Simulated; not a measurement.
A first try at a single point in a Gaussian basis of CH₆ClNSn, SMILES C[NH][SnH2][Cl], using the program, Python API.

The script, `run_energy.py`:
```python
from pathlib import Path

import dft as az
from ase import Atoms

BASIS = 'def2-SVPD'
METHOD = 'ccsd'


def main() -> None:
    atoms = Atoms(['C', 'N', 'Sn', 'Cl', 'H', 'H', 'H', 'H', 'H', 'H'], positions=[
        (-0.8596, 1.0758, 0.0426),
        (0.3636, 0.741, -0.5667),
        (0.9351, -1.0574, 0.2335),
        (-0.5225, -2.7191, -0.3101),
        (-1.2484, 2.0747, -0.4247),
        (-0.7886, 1.2749, 1.1249),
        (-1.6519, 0.346, -0.1626),
        (0.2442, 0.5938, -1.5919),
        (1.0719, -0.8889, 2.0305),
        (2.5392, -1.4919, -0.3725),
    ])
    molecule = az.Crystal.molecule_from_ase(atoms)

    model = (
        molecule.calculation()
        .basis(gaussian=BASIS)
        .correlation(METHOD)
        .spin('collinear', total=3)
        .orbitals()
    )
    outcome = model.run(runs_dir='runs')
    data = outcome.report

    for key in ('converged', 'free_energy_ev', 'reference_energy_ev', 'n_frozen', 'n_occupied', 'n_virtual'):
        print(f'{key:22s} {data[key]}')

    parts = data['correlation']
    for name in ('random_phase', 'coupled_cluster', 'perturbative'):
        if name in parts:
            print(f'{name:16s} {parts[name]["energy"]["hartree"]:12.7f} Ha')
    if 'second_order' in parts:
        pair = parts['second_order']
        print(f'MP2 same spin {pair["same_spin"]["hartree"]:.7f} Ha, opposite spin {pair["opposite_spin"]["hartree"]:.7f} Ha')

    lines = Path(data['orbitals_path']).read_text().splitlines()
    field_of = lambda key: [line.split('=')[1].strip() for line in lines if line.startswith(key)]
    orbitals = [(27.211386 * float(e), s, float(n)) for e, s, n in zip(field_of('Ene='), field_of('Spin='), field_of('Occup='))]
    homo = max(e for e, _, n in orbitals if n > 0.5)
    lumo = min(e for e, _, n in orbitals if n < 0.5)
    for e, spin, n in sorted(orbitals):
        if homo - 6 < e < lumo + 5:
            print(f'{spin:6s} {e:10.3f} eV  occupation {n:.0f}')


if __name__ == '__main__':
    main()
```

```console
$ python run_energy.py
Traceback (most recent call last):
  File "run_energy.py", line 57, in <module>
    main()
    ~~~~^^
  File "run_energy.py", line 32, in main
    outcome = model.run(runs_dir='runs')
  ...
dft.GaussianBasisError: a molecule whose nuclei and cores have a total charge of 58 cannot have a net charge of 0 together with 3 unpaired electrons
```
(Library frames cut from the traceback.)

Why does it end like this?

The fault: the count of unpaired electrons doesn't fit the count of electrons. Mended:

```diff
--- before
+++ after
@@ -28,3 +28,2 @@
         .correlation(METHOD)
-        .spin('collinear', total=3)
         .orbitals()
```

After the fix:

```console
$ python run_energy.py
converged              True
free_energy_ev         -20928.66353933609
reference_energy_ev    -20910.740416556648
n_frozen               11
n_occupied             [18, 18]
n_virtual              [118, 118]
coupled_cluster    -0.6586626 Ha
MP2 same spin -0.1490473 Ha, opposite spin -0.4590898 Ha
Alpha     -16.185 eV  occupation 2
Alpha     -15.574 eV  occupation 2
Alpha     -13.642 eV  occupation 2
Alpha     -13.347 eV  occupation 2
Alpha     -13.016 eV  occupation 2
Alpha     -12.165 eV  occupation 2
Alpha     -11.684 eV  occupation 2
Alpha     -10.502 eV  occupation 2
Alpha       1.892 eV  occupation 0
Alpha       2.156 eV  occupation 0
Alpha       2.538 eV  occupation 0
Alpha       3.089 eV  occupation 0
Alpha       3.240 eV  occupation 0
Alpha       3.553 eV  occupation 0
Alpha       3.709 eV  occupation 0
Alpha       4.209 eV  occupation 0
Alpha       4.446 eV  occupation 0
Alpha       4.704 eV  occupation 0
Alpha       4.994 eV  occupation 0
Alpha       5.502 eV  occupation 0
Alpha       5.648 eV  occupation 0
Alpha       5.750 eV  occupation 0
Alpha       6.075 eV  occupation 0
Alpha       6.273 eV  occupation 0
Alpha       6.776 eV  occupation 0
```

Caveats:
- Total energies depend on the basis set; only differences at equal settings carry meaning.
- The geometry is a force-field or estimated start, not a minimum of this method, and the basis set is short of its limit.
- def2 sets replace the cores of elements past krypton by effective core potentials.
- Alpha marks a spatial orbital of a restricted run, filled by both spins.
- Levels such as HOMO and LUMO are orbital energies: in Hartree-Fock the gap is too wide and the LUMO hangs on the basis.
- Timing: 36 s on 1 thread of Arm Neoverse V1 (shared host), peak memory 1.3 GiB.
